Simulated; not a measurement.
# Alloy of Li2O and Li2S (20 of 32 O sites exchanged), 96 atoms

Aim: relax the alloy cell and compare the gap by PBEsol.

Program: an electronic-structure code, PAW, plane waves. These are calculated values, not measurements.

## Step 1: Starting point

96 atoms (64 Li, 12 O, 20 S); a = 10.495 Å, b = 10.495 Å, c = 10.495 Å, α = 90.00°, β = 90.00°, γ = 90.00°. All atoms were shaken off their sites by about 0.02 Å along each axis.

Plan of the steps: (2) PBEsol cell relaxation at the single k point (¼, ¼, ¼), on 1 × NVIDIA H100 80GB HBM3 with 2 threads of AMD EPYC 7R13.

## Step 2: Relaxing cell and atoms with PBEsol

The input, in.yaml:

```yaml
crystal:
  lattice:
    - [10.495337, 0.000000, 0.000000]
    - [0.000000, 10.495337, 0.000000]
    - [0.000000, 0.000000, 10.495337]
  atoms:
    - { symbol: Li, position: [0.370815, 0.127634, 0.128409] }
    - { symbol: Li, position: [0.373812, 0.125864, 0.625490] }
    - { symbol: Li, position: [0.373324, 0.625193, 0.121809] }
    - { symbol: Li, position: [0.374361, 0.623904, 0.626884] }
    - { symbol: Li, position: [0.876680, 0.124093, 0.124528] }
    - { symbol: Li, position: [0.873798, 0.121764, 0.625173] }
    - { symbol: Li, position: [0.872350, 0.625519, 0.124241] }
    - { symbol: Li, position: [0.876015, 0.625626, 0.624773] }
    - { symbol: Li, position: [0.126921, 0.375139, 0.123710] }
    - { symbol: Li, position: [0.124443, 0.374967, 0.623966] }
    - { symbol: Li, position: [0.126377, 0.876568, 0.124866] }
    - { symbol: Li, position: [0.126564, 0.872775, 0.624893] }
    - { symbol: Li, position: [0.625448, 0.374734, 0.124721] }
    - { symbol: Li, position: [0.626655, 0.377354, 0.625369] }
    - { symbol: Li, position: [0.625934, 0.879427, 0.125344] }
    - { symbol: Li, position: [0.623714, 0.876191, 0.624256] }
    - { symbol: Li, position: [0.125198, 0.128252, 0.377776] }
    - { symbol: Li, position: [0.124326, 0.123946, 0.877194] }
    - { symbol: Li, position: [0.127032, 0.628829, 0.373291] }
    - { symbol: Li, position: [0.124885, 0.620139, 0.875877] }
    - { symbol: Li, position: [0.628875, 0.124400, 0.375519] }
    - { symbol: Li, position: [0.622770, 0.126475, 0.875285] }
    - { symbol: Li, position: [0.626304, 0.627446, 0.373546] }
    - { symbol: Li, position: [0.625649, 0.624641, 0.875082] }
    - { symbol: Li, position: [0.126514, 0.126530, 0.123003] }
    - { symbol: Li, position: [0.127780, 0.124606, 0.627929] }
    - { symbol: Li, position: [0.125004, 0.627767, 0.124696] }
    - { symbol: Li, position: [0.125194, 0.625342, 0.625435] }
    - { symbol: Li, position: [0.622492, 0.125840, 0.124297] }
    - { symbol: Li, position: [0.626771, 0.124650, 0.624623] }
    - { symbol: Li, position: [0.626133, 0.628000, 0.123927] }
    - { symbol: Li, position: [0.626311, 0.625001, 0.624292] }
    - { symbol: Li, position: [0.372070, 0.373631, 0.375686] }
    - { symbol: Li, position: [0.372702, 0.372148, 0.874952] }
    - { symbol: Li, position: [0.371534, 0.871954, 0.375033] }
    - { symbol: Li, position: [0.375626, 0.872550, 0.875968] }
    - { symbol: Li, position: [0.872745, 0.375930, 0.375325] }
    - { symbol: Li, position: [0.872320, 0.376797, 0.874525] }
    - { symbol: Li, position: [0.874062, 0.874221, 0.372226] }
    - { symbol: Li, position: [0.875356, 0.873613, 0.874219] }
    - { symbol: Li, position: [0.373490, 0.376698, 0.127563] }
    - { symbol: Li, position: [0.374511, 0.374203, 0.627960] }
    - { symbol: Li, position: [0.375364, 0.872712, 0.123142] }
    - { symbol: Li, position: [0.375053, 0.873075, 0.626567] }
    - { symbol: Li, position: [0.874365, 0.379106, 0.124277] }
    - { symbol: Li, position: [0.875567, 0.370289, 0.623303] }
    - { symbol: Li, position: [0.878025, 0.874343, 0.125231] }
    - { symbol: Li, position: [0.874033, 0.875055, 0.628390] }
    - { symbol: Li, position: [0.378280, 0.125268, 0.373905] }
    - { symbol: Li, position: [0.373792, 0.126946, 0.871582] }
    - { symbol: Li, position: [0.375382, 0.623945, 0.376356] }
    - { symbol: Li, position: [0.377209, 0.625503, 0.875676] }
    - { symbol: Li, position: [0.874104, 0.126740, 0.375804] }
    - { symbol: Li, position: [0.875013, 0.127060, 0.878405] }
    - { symbol: Li, position: [0.878355, 0.625459, 0.375762] }
    - { symbol: Li, position: [0.875214, 0.623127, 0.874941] }
    - { symbol: Li, position: [0.124127, 0.376462, 0.372056] }
    - { symbol: Li, position: [0.125148, 0.374465, 0.872821] }
    - { symbol: Li, position: [0.125905, 0.875639, 0.372807] }
    - { symbol: Li, position: [0.125485, 0.870497, 0.875079] }
    - { symbol: Li, position: [0.625297, 0.377367, 0.375018] }
    - { symbol: Li, position: [0.620874, 0.372822, 0.872899] }
    - { symbol: Li, position: [0.627786, 0.870840, 0.375532] }
    - { symbol: Li, position: [0.624507, 0.875286, 0.878658] }
    - { symbol: O, position: [0.002647, 0.999068, 0.003207] }
    - { symbol: O, position: [0.248762, 0.248572, 0.001824] }
    - { symbol: O, position: [0.252100, 0.249691, 0.499387] }
    - { symbol: O, position: [0.247634, 0.748225, 0.501681] }
    - { symbol: O, position: [0.748105, 0.749990, 0.999522] }
    - { symbol: O, position: [0.250705, 0.000171, 0.249234] }
    - { symbol: O, position: [0.248466, 0.498147, 0.247707] }
    - { symbol: O, position: [0.750831, 0.500817, 0.249518] }
    - { symbol: O, position: [0.997725, 0.245870, 0.251398] }
    - { symbol: O, position: [0.002972, 0.252486, 0.753608] }
    - { symbol: O, position: [0.498368, 0.251599, 0.252866] }
    - { symbol: O, position: [0.498368, 0.250733, 0.752590] }
    - { symbol: S, position: [0.999660, 0.004778, 0.500779] }
    - { symbol: S, position: [0.000009, 0.498666, 0.999399] }
    - { symbol: S, position: [0.999815, 0.499553, 0.496215] }
    - { symbol: S, position: [0.500240, 0.999111, 0.000430] }
    - { symbol: S, position: [0.498868, 0.998447, 0.499945] }
    - { symbol: S, position: [0.498890, 0.499519, 0.997323] }
    - { symbol: S, position: [0.499648, 0.499334, 0.500208] }
    - { symbol: S, position: [0.247939, 0.751474, 0.000125] }
    - { symbol: S, position: [0.748755, 0.251070, 0.999186] }
    - { symbol: S, position: [0.751134, 0.250275, 0.500741] }
    - { symbol: S, position: [0.749679, 0.748795, 0.498335] }
    - { symbol: S, position: [0.248923, 0.998345, 0.752329] }
    - { symbol: S, position: [0.249461, 0.497071, 0.749372] }
    - { symbol: S, position: [0.749803, 0.003048, 0.251202] }
    - { symbol: S, position: [0.749178, 0.001160, 0.748195] }
    - { symbol: S, position: [0.747760, 0.498632, 0.750930] }
    - { symbol: S, position: [0.994018, 0.748977, 0.251044] }
    - { symbol: S, position: [0.001707, 0.750414, 0.751891] }
    - { symbol: S, position: [0.499691, 0.746465, 0.246805] }
    - { symbol: S, position: [0.501623, 0.748382, 0.751079] }
  symmetry: { detect: false }
kpoints:
  mp_grid: { grid: [1, 1, 1], shift: [0.25, 0.25, 0.25] }
hamiltonian:
  xc: pbesol
scf:
  occupations: { method: fermi_dirac, width: 0.01 }
relax:
  f_tol: 0.03
  max_steps: 80
  escape_saddle: false
  adjacent_minimum: "off"
  cell: { fix: [shape] }
output:
  forces: true
  eigenvalues: true
  populations: true
```

Launch:

```bash
> dft run in.yaml --threads 2 --pin off --max-ram 30400MiB --runs-dir r --events-out ev --progress --plain --backend cuda --devices 0, --max-vram 18GiB
```

The log of the run:

```text
Pseudopotentials: kind: paw
Functional definition: PBEsol
  exchange = pbesol_x
  correlation = pbesol_c
Crystal: 96 atoms, lattice volume = 1156.083 Å³
Basis set: ecut = 420 eV, 22647 PW (Γ), exchange–correlation on 144×144×144 points (8 copies of the dense FFT grid, shifted against one another)
Bands: 288, of which v1, the nominal top of the filled ones, is band 192 counted from 1 (191 counted from 0)
Symmetry: 1 space group operations
k-points: 1
Non-local potential: Li, projectors of the file, l = 0: 3, l = 1: 2, l = 2: 1
Non-local potential: O, projectors of the file, l = 0: 2, l = 1: 2, l = 2: 1
Non-local potential: S, projectors of the file, l = 0: 2, l = 1: 2, l = 2: 2
PAW form: soft (Blöchl's): semilocal exchange-correlation on the pseudo side does not see the compensation charge
PAW frozen core: O, regenerated for the run's functional, and the local potential with it (the file was generated under x = pbe(κ = 0.804, μ = 0.2195149727645171), c = pbe(β = 0.06672455060314922))
PAW frozen core: S, regenerated for the run's functional, and the local potential with it (the file was generated under x = pbe(κ = 0.804, μ = 0.2195149727645171), c = pbe(β = 0.06672455060314922))
PAW one-centre angular grid: Li, 110 points (default); XC on 64 Gauss nodes
PAW one-centre angular grid: O, 110 points (default); XC on 64 Gauss nodes
PAW one-centre angular grid: S, 110 points (default); XC on 64 Gauss nodes
Initial density: superposition of atomic densities (neutral atoms: chi_scale 0, normalization atom), corrected by the library's trained network
Initial wavefunctions: pseudopotential atomic-orbital guess
Functional: x = pbesol(κ = 0.804, μ = 0.12345679012345678), c = pbesol(β = 0.046)
SCF iter   1: F=—  HF=-37521.192074 eV  |F-HF|=—  |Δ(HF+E_count)|=         —  Δρ=8.92e-3  dr2=9.20e-1  ethr=1.77e-3  ⟨swp⟩=5.0  Hψ=1109  notcnv=0  defer=85
preconditioner: auto → Resta (q_TF=auto, 2.270 Å⁻¹)  ε∞=3.4  [insulator: Δε(μ)=3.322 eV  Ē_g=11.377 eV  σ=0.010 eV  W_gap=1.00  n_scr=250 (ndim 8)  ℏωp=17.5 eV  f_vac=0.000  D(μ)=0.00/eV (n_scr^D=0)  ε∞_Penn≈3.4]
SCF iter   2: F=—  HF=-37520.962488 eV  |F-HF|=—  |Δ(HF+E_count)|=   2.30e-1  Δρ=2.45e-3  dr2=9.62e-2  ethr=2.40e-4  ⟨swp⟩=2.0  Hψ=361  notcnv=0  defer=92
[... 4 lines of SCF cycles left out ...]
SCF iter   7: F=—  HF=-37520.943007 eV  |F-HF|=—  |Δ(HF+E_count)|=   5.63e-7  Δρ=2.96e-6  dr2=1.10e-7  ethr=6.83e-10  ⟨swp⟩=2.0  Hψ=324  notcnv=0  defer=92
SCF iter   8: F=-37520.943007 eV  HF=-37520.943007 eV  |F-HF|=1.24e-9  |Δ(HF+E_count)|=   5.89e-9  Δρ=7.62e-7  dr2=6.85e-9  ethr=2.60e-11  ⟨swp⟩=15.0  Hψ=1769  notcnv=0
SCF 1 converged in 8 iterations: F = -37520.943007 eV  dr2 = 6.85e-9
relax step   1: F+E_penalty+E_count = -37520.94300674 eV  Δ(F+E_penalty+E_count) = +0.000e0 eV  max|allowed force component| = 1.380e0 eV/Å  Δτ_max = 0.0000 Å  P = +3.453 GPa  Ω = 1156.083 Å³  fix = [alpha, beta, gamma, b/a, c/a]  reactions: b/a -0.024, c/a -0.003 GPa; alpha +0.100, beta +0.012, gamma +0.249 GPa/rad  (8 SCF iters, dr2 threshold 1.00e-7 eV, accepted)
[... from here on, the SCF cycles and remarks between the steps are left out, and one step in 2 is shown ...]
relax step   2: F+E_penalty+E_count = -37527.03853710 eV  Δ(F+E_penalty+E_count) = -6.096e0 eV  max|allowed force component| = 5.296e-1 eV/Å  Δτ_max = 0.1946 Å  P = +1.571 GPa  Ω = 1155.704 Å³  energy of the carried Pulay correction = +3.323e-4 eV  fix = [alpha, beta, gamma, b/a, c/a]  reactions: b/a +0.040, c/a -0.082 GPa; alpha +0.107, beta +0.009, gamma +0.125 GPa/rad  (6 SCF iters, dr2 thresho [...]
relax step   4: F+E_penalty+E_count = -37528.66158266 eV  Δ(F+E_penalty+E_count) = -3.461e-1 eV  max|allowed force component| = 1.610e-1 eV/Å  Δτ_max = 0.2000 Å  P = +0.109 GPa  Ω = 1183.065 Å³  energy of the carried Pulay correction = -2.338e-2 eV  fix = [alpha, beta, gamma, b/a, c/a]  reactions: b/a +0.057, c/a -0.147 GPa; alpha +0.414, beta +0.165, gamma -0.049 GPa/rad  (7 SCF iters, dr2 thresh [...]
relax step   6: F+E_penalty+E_count = -37529.49257892 eV  Δ(F+E_penalty+E_count) = -4.039e-1 eV  max|allowed force component| = 2.497e-1 eV/Å  Δτ_max = 0.1956 Å  P = -0.191 GPa  Ω = 1210.641 Å³  energy of the carried Pulay correction = -4.673e-2 eV  fix = [alpha, beta, gamma, b/a, c/a]  reactions: b/a +0.138, c/a -0.136 GPa; alpha +0.461, beta +0.272, gamma +0.167 GPa/rad  (7 SCF iters, dr2 thresh [...]
relax step   8: F+E_penalty+E_count = -37530.00488858 eV  Δ(F+E_penalty+E_count) = -1.682e-1 eV  max|allowed force component| = 1.584e-1 eV/Å  Δτ_max = 0.1949 Å  P = +0.170 GPa  Ω = 1213.564 Å³  energy of the carried Pulay correction = -4.918e-2 eV  fix = [alpha, beta, gamma, b/a, c/a]  reactions: b/a +0.117, c/a +0.093 GPa; alpha +0.237, beta +0.375, gamma +0.320 GPa/rad  (6 SCF iters, dr2 thresh [...]
relax step  10: F+E_penalty+E_count = -37530.22016968 eV  Δ(F+E_penalty+E_count) = -1.033e-1 eV  max|allowed force component| = 1.114e-1 eV/Å  Δτ_max = 0.2000 Å  P = -0.077 GPa  Ω = 1227.850 Å³  energy of the carried Pulay correction = -6.103e-2 eV  fix = [alpha, beta, gamma, b/a, c/a]  reactions: b/a +0.130, c/a +0.324 GPa; alpha +0.104, beta +0.353, gamma +0.321 GPa/rad  (7 SCF iters, dr2 thresh [...]
relax step  12: F+E_penalty+E_count = -37530.38680781 eV  Δ(F+E_penalty+E_count) = -5.797e-2 eV  max|allowed force component| = 8.318e-2 eV/Å  Δτ_max = 0.1935 Å  P = +0.022 GPa  Ω = 1228.392 Å³  energy of the carried Pulay correction = -6.148e-2 eV  fix = [alpha, beta, gamma, b/a, c/a]  reactions: b/a +0.243, c/a +0.564 GPa; alpha +0.003, beta +0.202, gamma +0.264 GPa/rad  (6 SCF iters, dr2 thresh [...]
relax step  14: F+E_penalty+E_count = -37530.52270481 eV  Δ(F+E_penalty+E_count) = -4.496e-2 eV  max|allowed force component| = 1.843e-1 eV/Å  Δτ_max = 0.1934 Å  P = +0.051 GPa  Ω = 1226.664 Å³  energy of the carried Pulay correction = -6.005e-2 eV  fix = [alpha, beta, gamma, b/a, c/a]  reactions: b/a +0.256, c/a +0.754 GPa; alpha -0.034, beta +0.177, gamma +0.240 GPa/rad  (6 SCF iters, dr2 thresh [...]
relax step  16: F+E_penalty+E_count = -37530.61856321 eV  Δ(F+E_penalty+E_count) = -4.465e-2 eV  max|allowed force component| = 7.795e-2 eV/Å  Δτ_max = 0.2000 Å  P = -0.002 GPa  Ω = 1228.093 Å³  energy of the carried Pulay correction = -6.123e-2 eV  fix = [alpha, beta, gamma, b/a, c/a]  reactions: b/a +0.171, c/a +0.764 GPa; alpha -0.128, beta +0.299, gamma +0.191 GPa/rad  (7 SCF iters, dr2 thresh [...]
relax step  18: F+E_penalty+E_count = -37530.65611307 eV  Δ(F+E_penalty+E_count) = +4.307e-3 eV  max|allowed force component| = 2.101e-1 eV/Å  Δτ_max = 0.1951 Å  P = -0.009 GPa  Ω = 1227.815 Å³  energy of the carried Pulay correction = -6.100e-2 eV  fix = [alpha, beta, gamma, b/a, c/a]  (6 SCF iters, dr2 threshold 1.33e-6 eV, rejected (line search))
relax step  20: F+E_penalty+E_count = -37530.67907215 eV  Δ(F+E_penalty+E_count) = -1.663e-3 eV  max|allowed force component| = 3.943e-2 eV/Å  Δτ_max = 0.0855 Å  P = +0.001 GPa  Ω = 1227.212 Å³  energy of the carried Pulay correction = -6.050e-2 eV  fix = [alpha, beta, gamma, b/a, c/a]  reactions: b/a +0.043, c/a +0.752 GPa; alpha -0.195, beta +0.381, gamma +0.239 GPa/rad  (8 SCF iters, accepted) [...]
relax step  22: F+E_penalty+E_count = -37530.76360274 eV  Δ(F+E_penalty+E_count) = -8.346e-2 eV  max|allowed force component| = 2.199e-2 eV/Å  Δτ_max = 0.0000 Å  P = +0.098 GPa  Ω = 1226.926 Å³  fix = [alpha, beta, gamma, b/a, c/a]  reactions: b/a +0.056, c/a +0.766 GPa; alpha -0.200, beta +0.369, gamma +0.229 GPa/rad  stress off target by 9.82e-2 GPa on what of the cell is left free  SCF on the b [...]
relax step  24: F+E_penalty+E_count = -37530.76643077 eV  Δ(F+E_penalty+E_count) = -3.304e-3 eV  max|allowed force component| = 3.743e-3 eV/Å  Δτ_max = 0.0000 Å  P = +0.003 GPa  Ω = 1229.680 Å³  fix = [alpha, beta, gamma, b/a, c/a]  reactions: b/a +0.050, c/a +0.760 GPa; alpha -0.201, beta +0.373, gamma +0.231 GPa/rad  stress off target by 3.45e-3 GPa on what of the cell is left free  SCF on the b [...]
SCF converged after 8 iterations
Free energy (F): -37530.766431 eV
Harris-Foulkes:  -37530.766431 eV  (|F-HF|=0.00e0)
Internal energy: -37530.766431 eV  (E = F + TS)
E sigma→0 (E₀):  -37530.766431 eV
Fermi energy:    4.374353 eV
--- Per-component energies (eV) ---
  E_band       = -5629.082254
  E_kinetic    = 5708.302799
  E_local      = -15681.298549  (includes V_loc(G=0)·N_el)
  E_nonlocal   = -965.509068
  E_hartree    = 5201.522200
  E_xc         = -3526.475880
  E_vxc        = -3817.625749  (∫ρ·V_xc dr)
  E_paw        = -14767.605771  (= ΣΔE_a)
  E_vpaw       = -1276.026059  (= ΣTr[D̂ρ^β])
  E_aug_tail   = 0.029970  (compensation charges beyond the density's cutoff)
  E_ewald      = -13501.394574
  E_core_change = 1.662441  (= ΣΔE_core)
  E_smearing   = -0.000000  (= −TS)
  E_closure    = 0.000000  (closes the sum)
  Σ components = -37530.766431   (vs F -37530.766431, Δ=0.00e0)
--- Forces (eV/Å), atoms counted from 1 ---
  atom   1  Li    -0.00093214     0.00077677    -0.00060572
  atom   2  Li     0.00100802     0.00135394     0.00019394
[... 10 atoms left out ...]
  atom  13  Li     0.00062686     0.00071722     0.00279490
  atom  14  Li     0.00137878     0.00193262    -0.00154363
[... 35 atoms left out ...]
  atom  50  Li     0.00030612     0.00374273    -0.00127725
[... 21 atoms left out ...]
  atom  72  O      0.00038863    -0.00026718    -0.00281920
  atom  73  O      0.00229194    -0.00123852    -0.00173466
[... 1 atom left out ...]
  atom  75  O     -0.00217089    -0.00228147    -0.00041546
[... 5 atoms left out ...]
  atom  81  S     -0.00272069     0.00141822     0.00030556
[... 11 atoms left out ...]
  atom  93  S      0.00049572     0.00125732    -0.00292896
[... 3 atoms left out ...]
  max |Σ_I F_I| component: 4.26e-6 eV/Å
--- Stress (GPa, compression-positive) ---
       -0.806700      -0.230944      -0.372546
       -0.230945       0.053834       0.201351
       -0.372544       0.201352       0.763220
  P = ⅓ Tr σ = 0.0035 GPa (0.035 kbar)
--- Band table (eV) ---
[... 1 line left out ...]
--- Relaxed structure (22 steps of the walk, 21 accepted, 2 SCFs on fresh bases) ---
  F+E_penalty+E_count = -37530.76643077 eV   max|allowed force component| = 3.743e-3 eV/Å   (the final SCF, on the basis selected at the relaxed cell)
  cell:  # Å, volume = 1229.6798 Å³
    - [10.713482838491746, 3.348497386577198e-112, -5.234070432554748e-112]
    - [3.348497386577198e-112, 10.713482838491746, -1.6736996096667912e-112]
    - [-5.234070432554748e-112, -1.6736996096667912e-112, 10.713482838491746]
  atoms:
    - { symbol: Li, position: [0.30641087546263385, 0.11035138718197503, 0.05278281714894937] }
    - { symbol: Li, position: [0.28159959924799355, 0.08706189377906182, 0.5497718554868436] }
[... 94 atoms left out ...]
--- Löwdin populations: 96 sites ---
  site symbol       q [e]
     0     Li      2.3087
     1     Li      2.3322
[... 94 atoms left out ...]
  spilling = 0.013453 (of n_electrons = 384.000000)
```

It took 84 s on 1 × NVIDIA H100 80GB HBM3 with 2 threads of AMD EPYC 7R13, shared host; peak host memory 1.2 GiB.

The walk (solves on a freshly chosen basis count as rows, and their energies jump a little):

```csv
accepted step,energy change (eV),largest force component (eV/Å),SCF cycles,pressure (GPa)
1,0.000,1.380,8,3.45
2,-6.096,0.530,6,1.57
3,-7.372,0.119,6,0.54
4,-7.719,0.161,7,0.11
5,-8.146,0.182,7,-0.16
6,-8.550,0.250,7,-0.19
7,-8.894,0.185,6,-0.04
8,-9.062,0.158,6,0.17
9,-9.174,0.047,6,-0.04
10,-9.277,0.111,7,-0.08
11,-9.386,0.118,6,-0.03
12,-9.444,0.083,6,0.02
13,-9.535,0.117,7,0.02
14,-9.580,0.184,6,0.05
15,-9.631,0.052,6,-0.02
16,-9.676,0.078,7,0.00
17,-9.717,0.146,6,0.02
18,-9.734,0.024,8,0.00
19,-9.736,0.039,8,0.00
20,-9.737,0.022,6,-0.01
21,-9.821,0.022,6,0.10
22,-9.820,0.004,6,0.00
23,-9.823,0.004,8,0.00
```

Largest shifts, less the median shift:

```
atom  shift (Å)      dx      dy      dz
 Li2      1.342  -0.953  -0.417  -0.849
Li10      1.166   0.840   0.347  -0.730
Li33      1.117   0.200  -0.994   0.471
Li49      1.112   0.103  -0.387  -1.038
 Li1      1.087  -0.655  -0.186  -0.848
Li59      1.082   0.135   0.883  -0.611
Li17      1.066  -0.156   0.974   0.406
Li50      1.055   0.647  -0.206  -0.808
```

|  | before | after | change |
| --- | --- | --- | --- |
| a (Å) | 10.495 | 10.713 | +2.08 % |
| b (Å) | 10.495 | 10.713 | +2.08 % |
| c (Å) | 10.495 | 10.713 | +2.08 % |
| volume (Å³/atom) | 12.043 | 12.809 | +6.37 % |

Bonds in the relaxed cell, counted within a distance cut:

| pair | count | mean (Å) | spread (Å) | least | most |
| --- | --- | --- | --- | --- | --- |
| Li–O | 72 | 1.972 | 0.090 | 1.794 | 2.224 |
| Li–S | 160 | 2.431 | 0.081 | 2.293 | 2.759 |

Top filled level 2.556 eV, lowest empty level 6.193 eV: 3.64 eV apart at the single k point (¼, ¼, ¼).

## Step 3: What came out

```
             level        time  top filled to lowest empty (eV)
PBEsol, relaxation  84 s (GPU)                             3.64
```

```
     quantity                                                                         value
   relaxation                                             23 recorded steps, 9.82 eV gained
largest shift                                                                  1.34 Å (Li2)
 relaxed cell  a = 10.713 Å, b = 10.713 Å, c = 10.713 Å, α = 90.00°, β = 90.00°, γ = 90.00°
   mean bonds                                                      Li–O 1.972, Li–S 2.431 Å
```

**What this shows.** The relaxation lowers the energy by 9.82 eV; the largest shift is 1.34 Å (Li2), while the volume changes by +6.4 %. The mean lengths of the listed bonds run from Li–O 1.97 Å to Li–S 2.43 Å. With one k point the spacing samples only the states that fold onto it, so it can exceed the gap over the zone.
